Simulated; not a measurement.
# PbO2: how the settings move a single-point run

Question: which choices in the input matter for PbO2? The cell is built on a prototype (fluorite) and needn't be the phase found in nature.

Computed with an electronic-structure code (reference: DFT, PBE, plane waves, PAW, unless a step's input says otherwise).

5 further runs of the same task are left out: 5 that didn't finish.

**1. The system as given**

Symmetry: Fm-3m, No. 225, cubic system. Conventional cell: a = 5.316 Å, b = 5.316 Å, c = 5.316 Å, α = 90.00°, β = 90.00°, γ = 90.00°. Pb (site symmetry m-3m) has 8 O at 2.30 Å as nearest neighbours. O (site symmetry -43m) has 4 Pb at 2.30 Å as nearest neighbours.

As a file:

```cif
data_structure
_symmetry_space_group_name_H-M 'P 1'
_symmetry_Int_Tables_number 1
_cell_length_a 3.7592
_cell_length_b 3.7592
_cell_length_c 3.7592
_cell_angle_alpha 60.000
_cell_angle_beta 60.000
_cell_angle_gamma 60.000
_cell_volume 37.56
loop_
_atom_site_label
_atom_site_type_symbol
_atom_site_fract_x
_atom_site_fract_y
_atom_site_fract_z
_atom_site_occupancy
Pb1 Pb 0.00000 0.00000 0.00000 1
O1 O 0.25000 0.25000 0.25000 1
O2 O 0.75000 0.75000 0.75000 1
```

**2. The reference run**

File input.yaml:

```yaml
crystal:
  lattice:
    - [0.0, 2.6581699301, 2.6581699301]
    - [2.6581699301, 0.0, 2.6581699301]
    - [2.6581699301, 2.6581699301, 0.0]
  atoms:
    - { symbol: Pb, position: [0.0, 0.0, 0.0] }
    - { symbol: O, position: [0.25, 0.25, 0.25] }
    - { symbol: O, position: [0.75, 0.75, 0.75] }
kpoints:
  mp_grid: { grid: [6, 6, 6] }
hamiltonian:
  xc: pbe
scf:
  occupations: { method: fermi_dirac, width: 0.02 }
  n_extra_bands: 4
output:
  forces: true
  stress: true
  eigenvalues: true
```

The run is started by

```
dft run input.yaml --threads 4 --pin off --max-ram 3686MiB --backend cpu --events-out ev --progress --plain --runs-dir out
```

The main lines of its log:

```text
[...]
Basis set: ecut = 420 eV, 725 PW (Γ), exchange–correlation on 54×54×54 points (8 copies of the dense FFT grid, shifted against one another)
[...]
k-points: 16 of 216
[...]
SCF iter   1: F=—  HF=-13038.357055 eV  |F-HF|=—  |Δ(HF+E_count)|=         —  Δρ=2.89e-3  dr2=3.61e-3  ethr=1.77e-3  ⟨swp⟩=6.2  Hψ=1451  notcnv=0
preconditioner: auto → none  [insulator: Δε(μ)=0.542 eV  Ē_g=17.071 eV  σ=0.020 eV  W_gap=0.92  n_scr=14 (ndim 8)  ℏωp=30.9 eV  f_vac=0.050  D(μ)=0.42/eV (n_scr^D=0)  ε∞_Penn≈4.3]
SCF iter   2: F=—  HF=-13038.355750 eV  |F-HF|=—  |Δ(HF+E_count)|=   1.30e-3  Δρ=1.87e-3  dr2=8.84e-4  ethr=1.39e-5  ⟨swp⟩=3.0  Hψ=725  notcnv=0
[...]
SCF iter   5: F=-13038.355790 eV  HF=-13038.355789 eV  |F-HF|=1.36e-7  |Δ(HF+E_count)|=   1.46e-5  Δρ=2.26e-5  dr2=6.18e-8  ethr=3.94e-8  ⟨swp⟩=2.1  Hψ=426  notcnv=0
SCF iter   6: F=-13038.355790 eV  HF=-13038.355790 eV  |F-HF|=6.77e-10  |Δ(HF+E_count)|=   1.43e-7  Δρ=2.66e-6  dr2=1.19e-9  ethr=2.38e-10  ⟨swp⟩=4.1  Hψ=1373  notcnv=0
[...]
SCF converged after 6 iterations
Free energy (F): -13038.355790 eV
[...]
E sigma→0 (E₀):  -13038.355470 eV
[...]
Fermi energy:    10.519996 eV
[...]
  P = ⅓ Tr σ = 7.4571 GPa (74.571 kbar)
[...]
```

Wall time 1.1 s (4 threads of an x86-64 CPU, shared host); peak memory 0.32 GiB.

**3. Variant: ecutwfc 500**

Edit input.yaml of step 2 so:

```diff
@@ -20 +20,3 @@
   eigenvalues: true
+basis:
+  ecutwfc: 500
```

The run is started by

```
dft run input.yaml --threads 4 --pin off --max-ram 3686MiB --backend cpu --events-out ev --progress --plain --runs-dir out
```

The program printed, cut to the lines that bear on the results:

```text
Warning: RAYON_NUM_THREADS=4 ignored (pool sized by the plan → 4); use --threads N
scf.n_extra_bands = 4 over 13 filled bands (N_el = 26.0): the run solves 17 bands
[...]
Pseudopotentials: kind: paw
Pseudopotential: Pb, paw, valence charge 14, recommended cutoff 420 eV (normal), Pb.paw
Pseudopotential: O, paw, valence charge 6, recommended cutoff 420 eV (normal), O.paw
Functional definition: PBE
[...]
Crystal: 3 atoms, lattice volume = 37.565 Å³
Basis set: ecut = 500 eV, 941 PW (Γ), exchange–correlation on 60×60×60 points (8 copies of the dense FFT grid, shifted against one another)
Bands: 17, of which v1, the nominal top of the filled ones, is band 13 counted from 1 (12 counted from 0)
Symmetry: 48 space group operations
Space group: Fm-3m (ITA 225), of the structure as read, at distance tolerance 3.3e-5 Å
k-points: 16 of 216
[...]
SCF iter   1: F=—  HF=-13038.369378 eV  |F-HF|=—  |Δ(HF+E_count)|=         —  Δρ=2.86e-3  dr2=3.08e-3  ethr=1.77e-3  ⟨swp⟩=6.5  Hψ=1463  notcnv=0
[...]
SCF iter   6: F=-13038.366963 eV  HF=-13038.366963 eV  |F-HF|=2.65e-9  |Δ(HF+E_count)|=   6.36e-7  Δρ=8.28e-6  dr2=1.23e-8  ethr=3.85e-10  ⟨swp⟩=7.6  Hψ=1417  notcnv=0
[...]
SCF converged after 6 iterations
Free energy (F): -13038.366963 eV
[...]
E sigma→0 (E₀):  -13038.366644 eV
Entropy (-TS):   -0.000638 eV (-0.213 meV/atom)
Fermi energy:    10.521029 eV
[...]
--- Forces (eV/Å), atoms counted from 1 ---
  atom   1  Pb    -0.00000000     0.00000000    -0.00000000
  atom   2  O      0.00000000     0.00000000    -0.00000000
  atom   3  O     -0.00000000     0.00000000    -0.00000000
[...]
--- Stress (GPa, compression-positive) ---
        7.439881       0.000000       0.000000
       -0.000000       7.439881       0.000000
       -0.000000       0.000000       7.439881
  P = ⅓ Tr σ = 7.4399 GPa (74.399 kbar)
--- Band table (eV; the first three rows and the last of 16) ---
  k-point 0: bands = ["-8.4207", "-5.2984", "-5.2832", "-5.2832", "-5.2832", "-4.9944", "-4.9944", "8.1409", "8.4349", "8.4349", "8.4349", "9.1833", "9.1833", "9.1833", "17.6255", "17.6255", "17.6255"]
[...]
```

Run time: 1.2 s. Hardware: 4 threads of an x86-64 CPU, shared host; peak memory 0.34 GiB.

Changing the cutoff moves the energy by -3.7 meV/atom. More plane waves (500 against 420 eV) lower the energy, so the reference carries about that much basis error.

**4. Variant: occupations.method gaussian, occupations.width 0.5**

Edit input.yaml of step 2 so:

```diff
@@ -14,3 +14,3 @@
 scf:
-  occupations: { method: fermi_dirac, width: 0.02 }
+  occupations: { method: gaussian, width: 0.5 }
   n_extra_bands: 4
```

The run is started by

```
dft run input.yaml --threads 4 --pin off --max-ram 3686MiB --backend cpu --events-out ev --progress --plain --runs-dir out
```

The program printed, cut to the lines that bear on the results:

```text
Warning: RAYON_NUM_THREADS=4 ignored (pool sized by the plan → 4); use --threads N
scf.n_extra_bands = 4 over 13 filled bands (N_el = 26.0): the run solves 17 bands
[...]
[... 4 set-up lines as earlier in the session ...]
[...]
Crystal: 3 atoms, lattice volume = 37.565 Å³
Basis set: ecut = 420 eV, 725 PW (Γ), exchange–correlation on 54×54×54 points (8 copies of the dense FFT grid, shifted against one another)
Bands: 17, of which v1, the nominal top of the filled ones, is band 13 counted from 1 (12 counted from 0)
[... 2 set-up lines as earlier in the session ...]
k-points: 16 of 216
[...]
SCF iter   6: F=-13038.373750 eV  HF=-13038.373750 eV  |F-HF|=6.17e-8  |Δ(HF+E_count)|=   2.17e-6  Δρ=1.45e-5  dr2=2.39e-8  ethr=3.85e-10  ⟨swp⟩=5.8  Hψ=1495  notcnv=0
[...]
SCF converged after 6 iterations
Free energy (F): -13038.373750 eV
[...]
E sigma→0 (E₀):  -13038.348924 eV
Entropy (-TS):   -0.049653 eV (-16.551 meV/atom)
Fermi energy:    10.840677 eV
[...]
--- Forces (eV/Å), atoms counted from 1 ---
  atom   1  Pb    -0.00000000     0.00000000    -0.00000000
  atom   2  O     -0.00000000    -0.00000000     0.00000000
  atom   3  O     -0.00000000    -0.00000000     0.00000000
[...]
--- Stress (GPa, compression-positive) ---
        8.181668       0.000000       0.000000
        0.000000       8.181668      -0.000000
       -0.000000       0.000000       8.181668
  P = ⅓ Tr σ = 8.1817 GPa (81.817 kbar)
--- Band table (eV; the first three rows and the last of 16) ---
  k-point 0: bands = ["-8.4312", "-5.3140", "-5.2661", "-5.2661", "-5.2661", "-4.9756", "-4.9756", "8.1424", "8.4254", "8.4254", "8.4254", "9.1720", "9.1720", "9.1720", "17.6288", "17.6288", "17.6288"]
[...]
```

Run time: 1.1 s. Hardware: 4 threads of an x86-64 CPU, shared host; peak memory 0.32 GiB.

Changing the smearing moves the energy by +2.2 meV/atom (σ→0 values), and the pressure goes from 7.5 to 8.2 GPa.

**5. A further run, with the input changed**

Edit input.yaml of step 2 so:

```diff
@@ -16,2 +16,4 @@
   n_extra_bands: 4
+  convergence: { dr2_threshold: 0.0001 }
+  max_iter: 68
 output:
```

The run is started by

```
dft run input.yaml --threads 4 --pin off --max-ram 3686MiB --backend cpu --events-out ev --progress --plain --runs-dir out
```

The program printed, cut to the lines that bear on the results:

```text
Warning: scf.convergence.dr2_threshold = 1e-4 eV is looser than this run's default, which is 1e-7 eV or tighter. The error in the forces grows as the threshold's square root, so leave the key out unless less accurate forces are enough
Warning: output.stress: scf.convergence.dr2_threshold = 1e-4 eV is looser than the 3e-10 eV advised for a printed stress (1e-10 eV for each atom of the cell: 3). What an SCF threshold leaves in a stress goes as its square root, and in the free energy as the threshold itself, and one [...]
Warning: RAYON_NUM_THREADS=4 ignored (pool sized by the plan → 4); use --threads N
scf.n_extra_bands = 4 over 13 filled bands (N_el = 26.0): the run solves 17 bands
[...]
[... 4 set-up lines as earlier in the session ...]
[...]
Crystal: 3 atoms, lattice volume = 37.565 Å³
Basis set: ecut = 420 eV, 725 PW (Γ), exchange–correlation on 54×54×54 points (8 copies of the dense FFT grid, shifted against one another)
[...]
[... 2 set-up lines as earlier in the session ...]
k-points: 16 of 216
[...]
SCF iter   1: F=—  HF=-13038.357055 eV  |F-HF|=—  |Δ(HF+E_count)|=         —  Δρ=2.89e-3  dr2=3.61e-3  ethr=1.77e-3  ⟨swp⟩=6.2  Hψ=1451  notcnv=0
[...]
SCF iter   6: F=-13038.355790 eV  HF=-13038.355790 eV  |F-HF|=5.82e-10  |Δ(HF+E_count)|=   1.51e-7  Δρ=2.71e-6  dr2=1.30e-9  ethr=2.44e-10  ⟨swp⟩=2.0  Hψ=1084  notcnv=0
[...]
SCF converged after 6 iterations
Free energy (F): -13038.355790 eV
[...]
E sigma→0 (E₀):  -13038.355470 eV
Entropy (-TS):   -0.000638 eV (-0.213 meV/atom)
Fermi energy:    10.519998 eV
[...]
--- Forces (eV/Å), atoms counted from 1 ---
  atom   1  Pb    -0.00000000     0.00000000     0.00000000
  atom   2  O     -0.00000000    -0.00000000     0.00000000
  atom   3  O     -0.00000000     0.00000000     0.00000000
[...]
--- Stress (GPa, compression-positive) ---
        7.457002       0.000000       0.000000
       -0.000000       7.457002      -0.000000
        0.000000       0.000000       7.457002
  P = ⅓ Tr σ = 7.4570 GPa (74.570 kbar)
--- Band table (eV; the first three rows and the last of 16) ---
  k-point 0: bands = ["-8.4219", "-5.3004", "-5.2828", "-5.2828", "-5.2828", "-4.9940", "-4.9940", "8.1398", "8.4348", "8.4348", "8.4348", "9.1831", "9.1831", "9.1831", "17.6255", "17.6255", "17.6255"]
[...]
```

Wall time 1.2 s (4 threads of an x86-64 CPU, shared host); peak memory 0.32 GiB.

**6. A look at that input**

This run ends as converged, with warnings (force scf threshold loose, stress scf threshold loose). Its log warns: «scf.convergence.dr2_threshold = 1e-4 eV is looser than this run's default, which is 1e-7 eV or tighter. The error in the forces grows as the threshold's square root ...»

The threshold asked is loose, but the program put off the close and ended at dr2 = 1.3e-9, so little accuracy was lost here.

The way back: delete scf.convergence.dr2_threshold (the default then holds).

Energy and cycle count are those of the reference, so the change (convergence setting) left the result and the number of cycles as they were.

**7. Variant: xc lda**

Edit input.yaml of step 2 so:

```diff
@@ -12,3 +12,3 @@
 hamiltonian:
-  xc: pbe
+  xc: lda
 scf:
```

The run is started by

```
dft run input.yaml --threads 4 --pin off --max-ram 3686MiB --backend cpu --events-out ev --progress --plain --runs-dir out
```

The program printed, cut to the lines that bear on the results:

```text
Warning: RAYON_NUM_THREADS=4 ignored (pool sized by the plan → 4); use --threads N
scf.n_extra_bands = 4 over 13 filled bands (N_el = 26.0): the run solves 17 bands
[...]
[... 3 set-up lines as earlier in the session ...]
Functional definition: SPW92
[...]
Crystal: 3 atoms, lattice volume = 37.565 Å³
Basis set: ecut = 420 eV, 725 PW (Γ)
Bands: 17, of which v1, the nominal top of the filled ones, is band 13 counted from 1 (12 counted from 0)
[... 2 set-up lines as earlier in the session ...]
k-points: 16 of 216
[...]
SCF iter   1: F=—  HF=-12710.200187 eV  |F-HF|=—  |Δ(HF+E_count)|=         —  Δρ=1.68e-2  dr2=8.78e-2  ethr=1.77e-3  ⟨swp⟩=6.2  Hψ=1419  notcnv=0
[...]
SCF iter   6: F=-12710.172019 eV  HF=-12710.172019 eV  |F-HF|=4.73e-8  |Δ(HF+E_count)|=   1.71e-7  Δρ=1.66e-5  dr2=5.52e-8  ethr=3.85e-10  ⟨swp⟩=7.6  Hψ=1442  notcnv=0
[...]
SCF converged after 6 iterations
Free energy (F): -12710.172019 eV
[...]
E sigma→0 (E₀):  -12710.171700 eV
Entropy (-TS):   -0.000638 eV (-0.213 meV/atom)
Fermi energy:    10.127561 eV
[...]
--- Forces (eV/Å), atoms counted from 1 ---
  atom   1  Pb     0.00000000    -0.00000000    -0.00000000
  atom   2  O      0.00000000     0.00000000     0.00000000
  atom   3  O      0.00000000     0.00000000    -0.00000000
[...]
--- Stress (GPa, compression-positive) ---
       -3.867814       0.000000       0.000000
        0.000000      -3.867814       0.000000
        0.000000       0.000000      -3.867814
  P = ⅓ Tr σ = -3.8678 GPa (-38.678 kbar)
--- Band table (eV; the first three rows and the last of 16) ---
  k-point 0: bands = ["-8.6224", "-5.5801", "-5.5801", "-5.5801", "-5.3294", "-5.2681", "-5.2681", "7.6804", "8.0324", "8.0324", "8.0324", "8.7649", "8.7649", "8.7649", "16.9785", "16.9785", "16.9785"]
[...]
```

Wall time 1.2 s (4 threads of an x86-64 CPU, shared host); peak memory 0.31 GiB.

Total energies don't compare across a change of functional; the pressure goes from 7.5 to -3.9 GPa. At this fixed cell a lower pressure means that this functional prefers a smaller volume than the reference.

**8. Comparison**

```
                                                  run     ending        energy change  pressure (GPa)  gap (eV)  force (eV/Å)  cycles   time
                                            reference  converged                    0             7.5      0.00          0.00       6  1.1 s
                                       1: ecutwfc 500  converged        -3.7 meV/atom             7.4      0.00          0.00       6  1.2 s
2: occupations.method gaussian, occupations.width 0.5  converged  +2.2 meV/atom (σ→0)             8.2      0.00          0.00       6  1.1 s
                              3: dr2_threshold 0.0001  converged         0.0 meV/atom             7.5      0.00          0.00       6  1.2 s
                                            4: xc lda  converged       not comparable            -3.9      0.00          0.00       6  1.2 s
```

Residual by cycle in the longest SCF loop of each run; runs are numbered as in the table. The quantity is the density residual dr2, in eV.

```
cycle  reference    run 1   run 2    run 3   run 4
    1    0.00361  0.00308  0.0021  0.00361  0.0878
    2     8.8e-4   4.4e-4  3.0e-4   8.8e-4  0.0163
    3     6.1e-5   6.1e-5  4.8e-5   6.1e-5  9.4e-4
    4     1.0e-5   1.5e-5  6.4e-6   1.0e-5  5.3e-5
    5     6.2e-8   7.4e-7  7.5e-7   6.3e-8  9.9e-7
    6     1.2e-9   1.2e-8  2.4e-8   1.3e-9  5.5e-8
```

**Reading.** Semilocal functionals close small gaps, so the missing gap need not be the real solid's.
